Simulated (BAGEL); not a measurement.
# One shape, several levels: [FeNO3]− ([FeO3N]-)

We compute a comparison of 3 runs (B3LYP/def2-SVP, PBE0/def2-SVP, B3LYP/6-31G*) of [FeNO3]− ([FeO3N]-). 

The calculation is run with BAGEL 1.2.2.

## (1) The molecule

The species is [FeNO3]− (5 atoms), meant as a singlet with charge -1. SMILES: `[N]#[Fe-](=[O])(=[O])=[O]`. Geometry: a GFN2-xTB relaxation, a rough one for these elements and not checked as a minimum.

Bond lengths: Fe1–O2 1.517 Å, Fe1–O3 1.517 Å, Fe1–O4 1.517 Å, Fe1–N5 1.523 Å. Angles: O2–Fe1–O3 110.3°, O2–Fe1–O4 110.3°, O2–Fe1–N5 108.7°, O3–Fe1–O4 110.3°, O3–Fe1–N5 108.7°, O4–Fe1–N5 108.7°.

## (2) A single-point energy at B3LYP/def2-SVP (density fitting with qzvpp-jkfit) (run 1)

Input file calc.json:

```json
{ "bagel" : [

{
  "title" : "molecule",
  "basis" : "svp",
  "df_basis" : "qzvpp-jkfit",
  "angstrom" : true,
  "geometry" : [
    { "atom" : "Fe", "xyz" : [    0.006240,    0.010840,    0.004490 ] },
    { "atom" : "O", "xyz" : [    0.005700,   -0.024560,    1.520810 ] },
    { "atom" : "O", "xyz" : [    1.429220,    0.002750,   -0.520430 ] },
    { "atom" : "O", "xyz" : [   -0.729770,    1.240460,   -0.492290 ] },
    { "atom" : "N", "xyz" : [   -0.711390,   -1.229490,   -0.512590 ] }
  ]
},
{
  "title" : "ks",
  "xc_func" : "b3lyp",
  "charge" : -1
},
{
  "title" : "print",
  "file" : "orbitals.molden",
  "orbitals" : true
}

]}
```

Run with:

```
$ BAGEL_NUM_THREADS=1 BAGEL calc.json > calc.out
```

The log of the run:

```text
* using 1 threads per process

  ===============================================================
  ===============================================================

  *** Geometry ***

  { "atom" : "Fe", "xyz" : [      0.011792,      0.020485,      0.008485 ] },
  { "atom" : "O", "xyz" : [      0.010771,     -0.046412,      2.873914 ] },
  { "atom" : "O", "xyz" : [      2.700834,      0.005197,     -0.983470 ] },
  { "atom" : "O", "xyz" : [     -1.379065,      2.344130,     -0.930293 ] },
  { "atom" : "N", "xyz" : [     -1.344332,     -2.323399,     -0.968655 ] },

  Number of auxiliary basis functions:      572

  Since a DF basis is specified, we compute 2- and 3-index integrals:
    o Being stored without compression. Storage requirement is 0.035 GB

  Number of basis functions:       87
  Number of electrons      :       57

    * METHOD: MOLECULE                             0.56

  *** Kohn-Sham DFT ***

    * Removing 10670 points whose weight is below 1.00e-10
    * Grid points: 63860

  === Nuclear Repulsion ===
   357.7464714537

       - DIIS with orbital gradients will be used.

  === KS iteration (b3lyp / svp) ===
      0      -1373.25889350          0.17793429           0.51
      1      -1423.68241870          0.25927474           0.48
      2      -1364.35680310          0.22925316           0.48
      3      -1526.11931194          0.13655501           0.47
      4      -1535.85166082          0.09964884           0.47
      5      -1537.11771923          0.09276537           0.48
      6      -1537.13308868          0.10378263           0.48
      7      -1541.84884694          0.05130676           0.47
      8      -1536.56799043          0.10807187           0.48
      9      -1543.37458997          0.02758634           0.47
[... 28 lines of this table left out ...]
     38      -1543.61749707          0.00000004           0.50
     39      -1543.61749707          0.00000003           0.49
     40      -1543.61749707          0.00000002           0.49
     41      -1543.61749707          0.00000001           0.49
    * SCF iteration converged.

    * Permanent dipole moment:
           (    0.042007,     0.072522,     0.030281) a.u.

    * METHOD: KS                                  20.52

    * METHOD: PRINT                                0.04

  ===============================================================
```

It took 21 s on 1 thread of Arm Neoverse N1, shared host; peak memory 0.32 GiB.

## (3) A single-point energy at PBE0/def2-SVP (density fitting with qzvpp-jkfit) (run 2)

Input file dft.json:

```json
{ "bagel": [

{
  "title": "molecule",
  "basis": "svp",
  "df_basis": "qzvpp-jkfit",
  "angstrom": true,
  "geometry": [
    { "atom": "Fe", "xyz": [       0.006240,       0.010840,       0.004490 ] },
    { "atom": "O", "xyz": [       0.005700,      -0.024560,       1.520810 ] },
    { "atom": "O", "xyz": [       1.429220,       0.002750,      -0.520430 ] },
    { "atom": "O", "xyz": [      -0.729770,       1.240460,      -0.492290 ] },
    { "atom": "N", "xyz": [      -0.711390,      -1.229490,      -0.512590 ] }
  ]
},

{
  "title": "ks",
  "xc_func": "pbe0",
  "charge": -1
},

{
  "title": "print",
  "file": "orbitals.molden",
  "orbitals": true
}

]}
```

Run with:

```
$ BAGEL_NUM_THREADS=1 BAGEL dft.json > dft.out
```

The log of the run:

```text
* using 1 threads per process

  ===============================================================
  ===============================================================

  *** Geometry ***

  { "atom" : "Fe", "xyz" : [      0.011792,      0.020485,      0.008485 ] },
  { "atom" : "O", "xyz" : [      0.010771,     -0.046412,      2.873914 ] },
  { "atom" : "O", "xyz" : [      2.700834,      0.005197,     -0.983470 ] },
  { "atom" : "O", "xyz" : [     -1.379065,      2.344130,     -0.930293 ] },
  { "atom" : "N", "xyz" : [     -1.344332,     -2.323399,     -0.968655 ] },

  Number of auxiliary basis functions:      572

  Since a DF basis is specified, we compute 2- and 3-index integrals:
    o Being stored without compression. Storage requirement is 0.035 GB

  Number of basis functions:       87
  Number of electrons      :       57

    * METHOD: MOLECULE                             0.57

  *** Kohn-Sham DFT ***

    * Removing 10670 points whose weight is below 1.00e-10
    * Grid points: 63860

  === Nuclear Repulsion ===
   357.7464714537

       - DIIS with orbital gradients will be used.

  === KS iteration (pbe0 / svp) ===
      0      -1372.96722124          0.17738807           0.55
      1      -1424.87896852          0.25513722           0.59
      2      -1365.09534275          0.23694021           0.54
      3      -1530.37575988          0.10275814           0.48
      4      -1539.15461790          0.06050497           0.48
      5      -1538.91360702          0.06650137           0.50
      6      -1542.41650504          0.04441824           0.48
      7      -1542.02319978          0.04858028           0.46
      8      -1541.42191510          0.05755256           0.47
      9      -1542.93876759          0.01382419           0.47
[... 20 lines of this table left out ...]
     30      -1543.03779263          0.00000003           0.47
     31      -1543.03779263          0.00000002           0.47
     32      -1543.03779263          0.00000002           0.47
     33      -1543.03779263          0.00000001           0.48
    * SCF iteration converged.

    * Permanent dipole moment:
           (    0.053612,     0.092583,     0.038642) a.u.

    * METHOD: KS                                  16.56

    * METHOD: PRINT                                0.03

  ===============================================================
```

Run time: 17 s. Hardware: 1 thread of Arm Neoverse N1, shared host; peak memory 0.32 GiB.

## (4) A single-point energy at B3LYP/6-31G(d) (density fitting with qzvpp-jkfit, spherical functions) (run 3)

Input file input.json:

```json
{ "bagel": [

{
  "title": "molecule",
  "basis": "6-31gs.json",
  "df_basis": "qzvpp-jkfit",
  "angstrom": true,
  "geometry": [
    { "atom": "Fe", "xyz": [    0.006240,    0.010840,    0.004490 ] },
    { "atom": "O", "xyz": [    0.005700,   -0.024560,    1.520810 ] },
    { "atom": "O", "xyz": [    1.429220,    0.002750,   -0.520430 ] },
    { "atom": "O", "xyz": [   -0.729770,    1.240460,   -0.492290 ] },
    { "atom": "N", "xyz": [   -0.711390,   -1.229490,   -0.512590 ] }
  ]
},
{
  "title": "ks",
  "xc_func": "b3lyp",
  "charge": -1
},
{
  "title": "print",
  "file": "orbitals.molden",
  "orbitals": true
}

]}
```

The basis set 6-31G* is read from a file made from the Basis Set Exchange's data (not shown).

Run with:

```
$ BAGEL_NUM_THREADS=1 BAGEL input.json > input.out
```

The log of the run:

```text
* using 1 threads per process

  ===============================================================
  ===============================================================

  *** Geometry ***

  { "atom" : "Fe", "xyz" : [      0.011792,      0.020485,      0.008485 ] },
  { "atom" : "O", "xyz" : [      0.010771,     -0.046412,      2.873914 ] },
  { "atom" : "O", "xyz" : [      2.700834,      0.005197,     -0.983470 ] },
  { "atom" : "O", "xyz" : [     -1.379065,      2.344130,     -0.930293 ] },
  { "atom" : "N", "xyz" : [     -1.344332,     -2.323399,     -0.968655 ] },

  Number of auxiliary basis functions:      572

  Since a DF basis is specified, we compute 2- and 3-index integrals:
    o Being stored without compression. Storage requirement is 0.037 GB

  Number of basis functions:       90
  Number of electrons      :       57

    * METHOD: MOLECULE                             0.70

  *** Kohn-Sham DFT ***

    * Removing 10670 points whose weight is below 1.00e-10
    * Grid points: 63860

  === Nuclear Repulsion ===
   357.7464714537

       - DIIS with orbital gradients will be used.

  === KS iteration (b3lyp / 6-31gs.json) ===
      0      -1416.79431937          0.22949063           0.51
      1      -1428.77282616          0.22288731           0.49
      2      -1437.77021122          0.21846180           0.49
      3      -1534.48776871          0.12317051           0.48
      4      -1531.05030852          0.12484760           0.48
      5      -1542.30691691          0.05313773           0.48
      6      -1539.77852443          0.07917570           0.48
      7      -1542.75730956          0.06012441           0.48
      8      -1542.93883147          0.05002384           0.48
      9      -1541.48559042          0.06660269           0.48
[... 22 lines of this table left out ...]
     32      -1543.88004250          0.00000002           0.48
     33      -1543.88004250          0.00000002           0.48
     34      -1543.88004250          0.00000003           0.48
     35      -1543.88004250          0.00000001           0.47
    * SCF iteration converged.

    * Permanent dipole moment:
           (    0.015806,     0.027226,     0.011401) a.u.

    * METHOD: KS                                  17.86

    * METHOD: PRINT                                0.03

  ===============================================================
```

Run time: 19 s. Hardware: 1 thread of Arm Neoverse N1, shared host; peak memory 0.33 GiB.

## (5) Overview of the runs

| run | level | energy (Eh) | HOMO energy (eV) | LUMO energy (eV) | HOMO–LUMO gap (eV) | wall time |
| --- | --- | --- | --- | --- | --- | --- |
| 1 | B3LYP/def2-SVP (density fitting with qzvpp-jkfit) | -1543.617497 | -1.42 | 1.95 | 3.37 | 21 s |
| 2 | PBE0/def2-SVP (density fitting with qzvpp-jkfit) | -1543.037793 | -1.75 | 2.03 | 3.79 | 17 s |
| 3 | B3LYP/6-31G* (density fitting with qzvpp-jkfit, spherical functions) | -1543.880042 | -1.41 | 2.04 | 3.45 | 19 s |

## (6) Outcome

| quantity | value |
| --- | --- |
| run 3: total energy | -1543.88004 Eh |
| run 3: HOMO energy | -1.41 eV |
| run 3: LUMO energy | 2.04 eV |
| run 3: HOMO–LUMO gap (to an unbound level, set by the basis) | 3.45 eV |

**Reading.** The HOMO–LUMO gap runs from 3.37 eV (B3LYP/def2-SVP) to 3.79 eV (PBE0/def2-SVP). The empty levels of an anion lie above zero and hang on the basis. Totals of different functionals can't be ranked against each other. All runs together took 58 s, the longest 21 s.
